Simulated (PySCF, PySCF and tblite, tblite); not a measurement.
**C7H10FN: a path driven as ring inversion, and NMR exchange**

How fast is ring inversion in C7H10FN (`N#C[C@@H]1CCCC[C@H]1F`), and when do the exchanging lines merge?

Programs: PySCF 2.14.0 with density-fitted response routines of our own, and tblite 0.8.0. All values are computed, except where a source is named. Atoms count from 0 throughout.

## Step 1: The molecule as given

19 atoms, charge 0, multiplicity 1; geometry from: force field or distance geometry start.

Bonds of the start (Å): C1–C2 1.49, C2–C3 1.54, C2–C7 1.52, C2–H9 1.10, C3–C4 1.52, C3–H10 1.09, C3–H11 1.11, C4–C5 1.52, C4–H12 1.10, C4–H13 1.10, C5–C6 1.52, C5–H14 1.10, C5–H15 1.11, C6–C7 1.53, C6–H16 1.09, C6–H17 1.09, C7–F8 1.37, C7–H18 1.10, N0–C1 1.14.

## Step 2: GFN2-xTB relaxation, start minimum

What the job is given:

```
{"job": {"xc": "GFN2-xTB", "basis": "xTB", "kind": "relax"}, "charge": 0, "multiplicity": 1}
N     -3.010100     0.440100    -1.089000
C     -2.216100     0.189400    -0.305900
C     -1.170400    -0.157800     0.700700
C     -0.262200     1.050700     0.971400
C      0.708200     1.334300    -0.157200
C      1.506200     0.097200    -0.553800
C      0.601400    -1.076100    -0.893500
C     -0.377400    -1.371700     0.243400
F      0.341600    -1.833300     1.310500
H     -1.689500    -0.409000     1.642300
H     -0.857200     1.939800     1.190300
H      0.319200     0.829500     1.887000
H      1.389500     2.139000     0.144100
H      0.160500     1.701800    -1.040400
H      2.149100     0.335200    -1.407900
H      2.172400    -0.178500     0.289100
H      1.222800    -1.960100    -1.070000
H      0.053600    -0.870700    -1.816200
H     -1.051400    -2.190400    -0.052200
```

Started as:

```console
$ OMP_NUM_THREADS=1 python ens_run.py task.json out
```

One launch serves the whole session.

The log of the run:

```text
step      E/eV     max force
  0    -754.44149    1.555
  1    -754.48586    2.026
  2    -754.47340    2.542
  3    -754.50760    0.201
  4    -754.51077    0.190
  5    -754.51856    0.132
  6    -754.51961    0.114
  7    -754.52251    0.119
  8    -754.52413    0.123
  9    -754.52629    0.105
 10    -754.52785    0.103
 11    -754.52964    0.117
 12    -754.53150    0.125
 13    -754.53348    0.116
 14    -754.53515    0.085
 15    -754.53644    0.096
 16    -754.53756    0.083
 17    -754.53861    0.066
 18    -754.53950    0.065
 19    -754.54017    0.053
 20    -754.54067    0.060
 21    -754.54107    0.047
 22    -754.54136    0.038
 23    -754.54157    0.027
 24    -754.54172    0.031
 25    -754.54185    0.027
 26    -754.54196    0.024
 27    -754.54205    0.024
 28    -754.54214    0.024
 29    -754.54225    0.025
 30    -754.54235    0.025
 31    -754.54245    0.026
 32    -754.54254    0.029
 33    -754.54264    0.029
 34    -754.54276    0.025
 35    -754.54286    0.020
 36    -754.54295    0.021
 37    -754.54304    0.025
 38    -754.54313    0.026
 39    -754.54322    0.023
 40    -754.54329    0.024
 41    -754.54336    0.025
 42    -754.54345    0.025
 43    -754.54354    0.022
 44    -754.54361    0.018
 45    -754.54366    0.012
 46    -754.54369    0.011
 47    -754.54370    0.008
 48    -754.54371    0.006
 49    -754.54372    0.005
 50    -754.54372    0.005
 51    -754.54373    0.004
 52    -754.54373    0.003
 53    -754.54373    0.003
 54    -754.54373    0.003
 55    -754.54374    0.003
```

It took 0.39 s on 1 thread of Arm Neoverse V1, shared host.

Relaxing gained 0.102 eV and moved the atoms by 0.08 Å on average (rms).

## Step 3: Relaxed scan, ring torsion 0 driven

What the job is given:

```
{"job": {"xc": "GFN2-xTB", "basis": "xTB", "coordinate": [["t", [7, 2, 3, 4], 1.0]], "kind": "drive"}, "charge": 0, "multiplicity": 1}
N     -2.833944     0.497983    -1.170733
C     -2.100883     0.206967    -0.343378
C     -1.167535    -0.147807     0.698440
C     -0.233715     1.032790     1.009807
C      0.664174     1.339889    -0.184525
C      1.495431     0.112018    -0.543237
C      0.587244    -1.066365    -0.887858
C     -0.360965    -1.382585     0.262582
F      0.361564    -1.830697     1.352722
H     -1.744919    -0.407791     1.594892
H     -0.831136     1.907660     1.274232
H      0.380511     0.762529     1.871367
H      1.321498     2.175975     0.059708
H      0.049433     1.631592    -1.039825
H      2.144461     0.330633    -1.392313
H      2.126935    -0.160238     0.305263
H      1.186151    -1.952950    -1.104193
H     -0.016733    -0.833387    -1.767246
H     -1.037376    -2.206965    -0.003164
```

The log of the run:

```text
point  coordinate     E/eV
  0     42.500     -754.49667
  1     28.900     -754.39167
  2     14.900     -754.27202
  3      0.600     -754.18016
  4    -13.900     -754.15019
  5    -28.400     -754.18608
  6    -42.400     -754.26113
  7    -56.000     -754.32990
```

It took 2 s on 1 thread of Arm Neoverse V1, shared host.

The highest point is number 4, 8.0 kcal/mol above the first.

## Step 4: Relaxed scan, ring torsion 3 driven

What the job is given:

```
{"job": {"xc": "GFN2-xTB", "basis": "xTB", "coordinate": [["t", [4, 5, 6, 7], 1.0]], "kind": "drive"}, "charge": 0, "multiplicity": 1}
N     -3.503972    -0.206067     1.160517
C     -2.373375    -0.181251     0.995252
C     -0.951469    -0.137688     0.751108
C     -0.555066     1.218348     0.152675
C      0.970044     1.338690     0.056086
C      1.628575    -0.017923    -0.228158
C      0.689161    -0.914657    -1.027949
C     -0.533860    -1.286157    -0.190015
F     -0.229174    -2.390108     0.585645
H     -0.439319    -0.279640     1.710349
H     -1.010019     1.307339    -0.836069
H     -0.957354     2.022456     0.771059
H      1.368985     1.743599     0.987469
H      1.213977     2.045938    -0.737996
H      2.560563     0.127984    -0.774696
H      1.874830    -0.523444     0.707555
H      1.193397    -1.839175    -1.313451
H      0.368061    -0.408153    -1.938645
H     -1.369867    -1.598960    -0.829427
```

The log of the run:

```text
point  coordinate     E/eV
  0    -53.400     -754.30547
  1    -39.800     -754.21699
  2    -25.500     -754.27904
  3    -11.800     -754.31539
  4      2.000     -754.28613
  5     16.200     -754.30891
  6     29.800     -754.34449
  7     43.100     -754.34008
  8     57.300     -754.32084
```

Wall time 3.2 s (1 thread of Arm Neoverse V1, shared host).

The highest point is number 1, 2.0 kcal/mol above the first.

## Step 5: Relaxed scan, ring torsion 0 driven

What the job is given:

```
{"job": {"xc": "GFN2-xTB", "basis": "xTB", "coordinate": [["t", [7, 2, 3, 4], 1.0]], "kind": "drive"}, "charge": 0, "multiplicity": 1}
N     -2.563102     0.978211    -1.322081
C     -1.947617     0.556487    -0.456073
C     -1.169032     0.024761     0.636940
C     -0.050015     0.999836     1.025616
C      0.880647     1.268675    -0.163004
C      0.999327     0.040948    -1.075704
C      0.838955    -1.247202    -0.275430
C     -0.588325    -1.354135     0.259826
F     -0.590492    -2.149877     1.391631
H     -1.849068    -0.120864     1.485518
H     -0.482862     1.935730     1.382594
H      0.505438     0.553920     1.852577
H      1.864404     1.547341     0.218126
H      0.502691     2.109766    -0.746076
H      0.226746     0.073861    -1.847228
H      1.966353     0.045488    -1.578969
H      1.528907    -1.250165     0.570744
H      1.064589    -2.117523    -0.892650
H     -1.250035    -1.859587    -0.455917
```

The log of the run:

```text
point  coordinate     E/eV
  0     51.000     -754.33560
  1     37.900     -754.25625
  2     24.400     -754.18357
  3     10.600     -754.15441
  4     -3.100     -754.18172
  5    -16.800     -754.26589
  6    -30.100     -754.37218
  7    -43.100     -754.46854
  8    -55.600     -754.51588
```

Wall time 2.5 s (1 thread of Arm Neoverse V1, shared host).

The highest point is number 3, 4.2 kcal/mol above the first.

## Step 6: Nudged elastic band, leg 1

What the job is given:

```
{"job": {"xc": "GFN2-xTB", "basis": "xTB", "kind": "neb"}, "charge": 0, "multiplicity": 1}
N     -2.833944     0.497983    -1.170733
C     -2.100883     0.206967    -0.343378
C     -1.167535    -0.147807     0.698440
C     -0.233715     1.032790     1.009807
C      0.664174     1.339889    -0.184525
C      1.495431     0.112018    -0.543237
C      0.587244    -1.066365    -0.887858
C     -0.360965    -1.382585     0.262582
F      0.361564    -1.830697     1.352722
H     -1.744919    -0.407791     1.594892
H     -0.831136     1.907660     1.274232
H      0.380511     0.762529     1.871367
H      1.321498     2.175975     0.059708
H      0.049433     1.631592    -1.039825
H      2.144461     0.330633    -1.392313
H      2.126935    -0.160238     0.305263
H      1.186151    -1.952950    -1.104193
H     -0.016733    -0.833387    -1.767246
H     -1.037376    -2.206965    -0.003164
```

The log of the run:

```text
image   E - E0 / eV
  0       0.0000
  1       0.0774
  2       0.2433
  3       0.3801
  4       0.3707
  5       0.2594
  6       0.1957
```

Run time: 3.5 s. Hardware: 1 thread of Arm Neoverse V1, shared host; peak memory 0.19 GiB.

The highest point is number 3, 8.8 kcal/mol above the first.

## Step 7: Saddle search, leg 1

What the job is given:

```
{"job": {"xc": "GFN2-xTB", "basis": "xTB", "kind": "saddle"}, "charge": 0, "multiplicity": 1}
N     -3.504442     0.032613    -0.079704
C     -2.431148    -0.064789     0.301049
C     -1.062488    -0.175576     0.749644
C     -0.400676     1.226893     0.638580
C      0.923525     1.334008    -0.137646
C      1.621064    -0.002906    -0.344741
C      0.644157    -0.968850    -1.002313
C     -0.409219    -1.368261     0.015444
F      0.192555    -2.179407     0.965080
H     -1.095325    -0.464986     1.807411
H     -1.123912     1.897970     0.168587
H     -0.249001     1.594644     1.653555
H      1.586638     2.015922     0.396975
H      0.734803     1.770742    -1.120729
H      2.498837     0.139389    -0.976019
H      1.952702    -0.421371     0.607350
H      1.151849    -1.872500    -1.342435
H      0.157013    -0.498223    -1.857928
H     -1.186934    -1.995312    -0.442161
```

The log of the run:

```text
step      E/eV     max force
  0    -754.16364   0.0416
  1    -754.15923   0.1314
  2    -754.16210   0.0356
  3    -754.15968   0.0565
  4    -754.15770   0.0490
  5    -754.15633   0.1333
  6    -754.15711   0.0252
  7    -754.15667   0.0388
  8    -754.15686   0.0440
  9    -754.15789   0.0362
 10    -754.15913   0.0501
 11    -754.16034   0.0253
 12    -754.16136   0.0741
 13    -754.16091   0.0084
 14    -754.16158   0.0240
 15    -754.16119   0.0046
 16    -754.16158   0.0054
 17    -754.16194   0.0095
 18    -754.16231   0.0095
 19    -754.16280   0.0144
 20    -754.16328   0.0164
 21    -754.16379   0.0084
 22    -754.16444   0.0262
 23    -754.16407   0.0037
lowest wavenumbers (cm-1): -96.5 4.1 145.4 196.2 278.8 357.8
```

It took 6.8 s on 1 thread of Arm Neoverse V1, shared host; peak memory 0.19 GiB.

Point group C1; 1 imaginary mode, 96i cm⁻¹, carried by C3, N0, H10, H11. Steps downhill from it reached both ends.

## Step 8: Nudged elastic band, leg 2

What the job is given:

```
{"job": {"xc": "GFN2-xTB", "basis": "xTB", "kind": "neb"}, "charge": 0, "multiplicity": 1}
N     -3.503972    -0.206067     1.160517
C     -2.373375    -0.181251     0.995252
C     -0.951469    -0.137688     0.751108
C     -0.555066     1.218348     0.152675
C      0.970044     1.338690     0.056086
C      1.628575    -0.017923    -0.228158
C      0.689161    -0.914657    -1.027949
C     -0.533860    -1.286157    -0.190015
F     -0.229174    -2.390108     0.585645
H     -0.439319    -0.279640     1.710349
H     -1.010019     1.307339    -0.836069
H     -0.957354     2.022456     0.771059
H      1.368985     1.743599     0.987469
H      1.213977     2.045938    -0.737996
H      2.560563     0.127984    -0.774696
H      1.874830    -0.523444     0.707555
H      1.193397    -1.839175    -1.313451
H      0.368061    -0.408153    -1.938645
H     -1.369867    -1.598960    -0.829427
```

The log of the run:

```text
image   E - E0 / eV
  0       0.0000
  1       0.0385
  2       0.0839
  3       0.0634
  4       0.0381
  5       0.0184
  6       0.0070
```

Run time: 6.7 s. Hardware: 1 thread of Arm Neoverse V1, shared host; peak memory 0.2 GiB.

The highest point is number 2, 1.9 kcal/mol above the first.

## Step 9: Saddle search, leg 2

What the job is given:

```
{"job": {"xc": "GFN2-xTB", "basis": "xTB", "kind": "saddle"}, "charge": 0, "multiplicity": 1}
N     -3.583425    -0.116427     0.974474
C     -2.444142    -0.116289     0.879763
C     -1.007576    -0.098852     0.743426
C     -0.533723     1.218756     0.120408
C      0.985765     1.280850     0.221139
C      1.660427     0.055396    -0.424543
C      0.673732    -0.974231    -0.986513
C     -0.518529    -1.301925    -0.085524
F     -0.174839    -2.318169     0.787393
H     -0.577443    -0.190617     1.749174
H     -0.859485     1.274853    -0.919754
H     -0.978414     2.059431     0.656292
H      1.254709     1.327902     1.278812
H      1.341281     2.201335    -0.242634
H      2.295865     0.378062    -1.251080
H      2.307765    -0.429861     0.306265
H      1.206693    -1.910811    -1.164406
H      0.287648    -0.629754    -1.946521
H     -1.336308    -1.709648    -0.696170
```

The log of the run:

```text
step      E/eV     max force
  0    -754.26416   0.0581
  1    -754.27646   0.0784
  2    -754.28609   0.1747
  3    -754.28102   0.0473
  4    -754.28703   0.0553
  5    -754.29257   0.0800
  6    -754.29770   0.0546
  7    -754.30348   0.1434
  8    -754.30032   0.0311
  9    -754.30364   0.0530
 10    -754.30635   0.0679
 11    -754.30855   0.0459
 12    -754.31065   0.1071
 13    -754.30952   0.0234
 14    -754.31072   0.0361
 15    -754.31130   0.0291
 16    -754.31131   0.0000
lowest wavenumbers (cm-1): -54.4 126.4 139.7 165.4 282.7 366.9
```

Wall time 6.8 s (1 thread of Arm Neoverse V1, shared host); peak memory 0.2 GiB.

Point group C1; 1 imaginary mode, 54i cm⁻¹, carried by F8, C5, C4, N0. Steps downhill from it reached both ends.

## Step 10: Nudged elastic band, leg 5

What the job is given:

```
{"job": {"xc": "GFN2-xTB", "basis": "xTB", "kind": "neb"}, "charge": 0, "multiplicity": 1}
N     -2.563102     0.978211    -1.322081
C     -1.947617     0.556487    -0.456073
C     -1.169032     0.024761     0.636940
C     -0.050015     0.999836     1.025616
C      0.880647     1.268675    -0.163004
C      0.999327     0.040948    -1.075704
C      0.838955    -1.247202    -0.275430
C     -0.588325    -1.354135     0.259826
F     -0.590492    -2.149877     1.391631
H     -1.849068    -0.120864     1.485518
H     -0.482862     1.935730     1.382594
H      0.505438     0.553920     1.852577
H      1.864404     1.547341     0.218126
H      0.502691     2.109766    -0.746076
H      0.226746     0.073861    -1.847228
H      1.966353     0.045488    -1.578969
H      1.528907    -1.250165     0.570744
H      1.064589    -2.117523    -0.892650
H     -1.250035    -1.859587    -0.455917
```

The log of the run:

```text
image   E - E0 / eV
  0       0.0000
  1       0.0868
  2       0.2049
  3       0.1975
  4       0.0777
  5      -0.0749
  6      -0.1434
```

It took 2.9 s on 1 thread of Arm Neoverse V1, shared host; peak memory 0.2 GiB.

The highest point is number 2, 4.7 kcal/mol above the first.

## Step 11: Saddle search, leg 5

What the job is given:

```
{"job": {"xc": "GFN2-xTB", "basis": "xTB", "kind": "saddle"}, "charge": 0, "multiplicity": 1}
N     -3.127121     0.715706    -0.764909
C     -2.251094     0.386310    -0.108480
C     -1.119500    -0.013239     0.698357
C     -0.161767     1.201480     0.820338
C      1.098789     1.178294    -0.062550
C      1.097705     0.039417    -1.073623
C      0.883784    -1.270563    -0.327352
C     -0.565823    -1.341515     0.127392
F     -0.698371    -2.324351     1.092220
H     -1.507712    -0.245699     1.697698
H     -0.750758     2.087185     0.570809
H      0.135988     1.306634     1.864370
H      1.977850     1.060299     0.574194
H      1.199665     2.132777    -0.580595
H      0.301415     0.180174    -1.808258
H      2.050327     0.022126    -1.604274
H      1.535148    -1.314333     0.548330
H      1.104600    -2.134128    -0.956450
H     -1.203125    -1.666575    -0.707219
```

The log of the run:

```text
step      E/eV     max force
  0    -754.16935   0.0485
  1    -754.16397   0.0746
  2    -754.15903   0.1801
  3    -754.16233   0.0309
  4    -754.16070   0.0549
  5    -754.16031   0.0624
  6    -754.16084   0.0400
  7    -754.16304   0.0454
  8    -754.16558   0.0568
  9    -754.16843   0.0596
 10    -754.17127   0.0789
 11    -754.17446   0.0362
 12    -754.17772   0.0755
 13    -754.17607   0.0110
 14    -754.17811   0.0228
 15    -754.18003   0.0271
 16    -754.18183   0.0166
 17    -754.18376   0.0427
 18    -754.18273   0.0077
 19    -754.18384   0.0147
 20    -754.18480   0.0182
 21    -754.18560   0.0103
 22    -754.18636   0.0309
 23    -754.18598   0.0041
lowest wavenumbers (cm-1): -81.5 46.4 150.9 209.7 311.1 368.1
```

Run time: 8.2 s. Hardware: 1 thread of Arm Neoverse V1, shared host; peak memory 0.2 GiB.

Point group C1; 1 imaginary mode, 82i cm⁻¹, carried by F8, C6, N0. It was not shown to link both ends.

## Step 12: Saddle search, leg 5

What the job is given:

```
{"job": {"xc": "GFN2-xTB", "basis": "xTB", "kind": "saddle"}, "charge": 0, "multiplicity": 1}
N     -3.231274     0.652537    -0.616211
C     -2.303794     0.352992    -0.019259
C     -1.108385    -0.011305     0.707680
C     -0.184893     1.237631     0.758327
C      1.132118     1.158148    -0.029125
C      1.127695     0.044118    -1.066030
C      0.885395    -1.275221    -0.347228
C     -0.566768    -1.329044     0.099418
F     -0.714977    -2.331716     1.041741
H     -1.421459    -0.253194     1.730190
H     -0.771091     2.081109     0.384559
H      0.043736     1.452872     1.802710
H      1.956500     0.974207     0.664011
H      1.317932     2.118004    -0.513579
H      0.340232     0.212583    -1.804121
H      2.084049     0.022193    -1.588300
H      1.531458    -1.346284     0.530933
H      1.088797    -2.132081    -0.991327
H     -1.205272    -1.627551    -0.744388
```

The log of the run:

```text
step      E/eV     max force
  0    -754.15441   0.0259
  1    -754.15759   0.0593
  2    -754.15616   0.0177
  3    -754.15766   0.0271
  4    -754.15914   0.0300
  5    -754.16070   0.0298
  6    -754.16243   0.0161
  7    -754.16476   0.0505
  8    -754.16342   0.0073
  9    -754.16483   0.0162
 10    -754.16633   0.0170
 11    -754.16791   0.0110
 12    -754.17014   0.0266
 13    -754.17249   0.0320
 14    -754.17483   0.0418
 15    -754.17712   0.0483
 16    -754.17942   0.0178
 17    -754.18191   0.0498
 18    -754.18059   0.0088
 19    -754.18205   0.0176
 20    -754.18336   0.0200
 21    -754.18450   0.0117
 22    -754.18565   0.0338
 23    -754.18505   0.0054
 24    -754.18569   0.0110
 25    -754.18621   0.0153
 26    -754.18662   0.0081
 27    -754.18693   0.0254
 28    -754.18678   0.0030
lowest wavenumbers (cm-1): -82.5 45.0 150.0 209.3 311.8 368.2
```

Run time: 9 s. Hardware: 1 thread of Arm Neoverse V1, shared host; peak memory 0.2 GiB.

Point group C1; 1 imaginary mode, 82i cm⁻¹, carried by F8, C6, N0. It was not shown to link both ends.

[end of part 1 of 3]
